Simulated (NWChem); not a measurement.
Molecule: 2,6-lutidine (C$_{7}$H$_{9}$N); SMILES Cc1cccc(C)n1

All runs: NWChem. Structure relaxed at the PBE0/def2-SVP level. No frequency run checked for a minimum. Level: M05-2X/def2-SVP with SMD (1 M gas to 1 M solution), gas-phase geometry.

### Question
Order these by “cavity-dispersion-structure term (kcal/mol)”, lowest first: ethylene glycol; dichloromethane; 1,4-dioxane.

### Answer
dichloromethane (-2.9), 1,4-dioxane (-0.9), ethylene glycol (2.3)
